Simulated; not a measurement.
# HfIr3: one candidate structure

Where does HfIr3 go from the start given, A15 type (Pm-3n, No. 223)?

Program: an electronic-structure code. Level of theory: DFT PBE, scalar-relativistic, plane waves, PAW. These are calculated values, not measurements.

### 1 The structure to begin with

It takes space group Pm-3n (No. 223, cubic). The conventional cell has a = 4.978 Å, b = 4.978 Å, c = 4.978 Å, α = 90.00°, β = 90.00°, γ = 90.00°. Hf (site symmetry m-3) is surrounded by 12 Ir at 2.78 Å. Around Ir (site symmetry -4m2) lie 2 Ir at 2.49 Å and 4 Hf at 2.78 Å.

Structure file:

```cif
data_structure
_symmetry_space_group_name_H-M 'P 1'
_symmetry_Int_Tables_number 1
_cell_length_a 4.9777
_cell_length_b 4.9777
_cell_length_c 4.9777
_cell_angle_alpha 90.000
_cell_angle_beta 90.000
_cell_angle_gamma 90.000
_cell_volume 123.33
loop_
_atom_site_label
_atom_site_type_symbol
_atom_site_fract_x
_atom_site_fract_y
_atom_site_fract_z
_atom_site_occupancy
Hf1 Hf 0.00000 0.00000 0.00000 1
Hf2 Hf 0.50000 0.50000 0.50000 1
Ir1 Ir 0.00000 0.50000 0.25000 1
Ir2 Ir 0.00000 0.50000 0.75000 1
Ir3 Ir 0.25000 0.00000 0.50000 1
Ir4 Ir 0.75000 0.00000 0.50000 1
Ir5 Ir 0.50000 0.75000 0.00000 1
Ir6 Ir 0.50000 0.25000 0.00000 1
```

### 2 A first look at the start

Contents of input.yaml:

```yaml
crystal:
  lattice:
    - [4.9776697209, 0.0, 0.0]
    - [0.0, 4.9776697209, 0.0]
    - [0.0, 0.0, 4.9776697209]
  atoms:
    - { symbol: Hf, position: [0.0, 0.0, 0.0] }
    - { symbol: Hf, position: [0.5, 0.5, 0.5] }
    - { symbol: Ir, position: [0.0, 0.5, 0.25] }
    - { symbol: Ir, position: [0.0, 0.5, 0.75] }
    - { symbol: Ir, position: [0.25, 0.0, 0.5] }
    - { symbol: Ir, position: [0.75, 0.0, 0.5] }
    - { symbol: Ir, position: [0.5, 0.75, 0.0] }
    - { symbol: Ir, position: [0.5, 0.25, 0.0] }
basis:
  ecutwfc: 420
kpoints:
  mp_grid: { grid: [4, 4, 4] }
hamiltonian:
  xc: pbe
scf:
  occupations: { method: gaussian, width: 0.1 }
  lower_state_search: "off"
output:
  forces: true
  stress: true
  eigenvalues: true
```

Run with:

```sh
$ dft run input.yaml --threads 1 --pin off --max-ram 2560MiB --backend cpu --events-out ev --progress --plain --runs-dir out
```

What it wrote, shortened:

```text
[...]
SCF converged after 7 iterations
Free energy (F): -103055.471687 eV
[...]
E sigma→0 (E₀):  -103055.438018 eV
Entropy (-TS):   -0.067339 eV (-8.417 meV/atom)
Fermi energy:    24.615726 eV
[...]
--- Forces (eV/Å), atoms counted from 1 ---
  atom   1  Hf     0.00000000     0.00000000     0.00000000
  atom   2  Hf     0.00000000     0.00000000    -0.00000000
  atom   3  Ir     0.00000000     0.00000000     0.00000000
  atom   4  Ir     0.00000000     0.00000000    -0.00000000
  atom   5  Ir     0.00000000     0.00000000     0.00000000
  atom   6  Ir     0.00000000    -0.00000000     0.00000000
  atom   7  Ir    -0.00000000     0.00000000     0.00000000
  atom   8  Ir     0.00000000     0.00000000     0.00000000
[...]
--- Stress (GPa, compression-positive) ---
       18.241633       0.000000       0.000000
        0.000000      18.241633       0.000000
        0.000000       0.000000      18.241633
  P = ⅓ Tr σ = 18.2416 GPa (182.416 kbar)
--- Band table (eV; the first three rows and the last of 10) ---
[...]
```

It took 3.2 s on 1 thread of Intel Xeon 6975P-C (Granite Rapids), shared host; peak memory 0.49 GiB.

The probe gives pressure 18.2 GPa, largest force 0.00 eV/Å, gap on this mesh none (metal). Stress or forces are large, so a loose relaxation on a coarse mesh comes first.

[end of part 1 of 3]
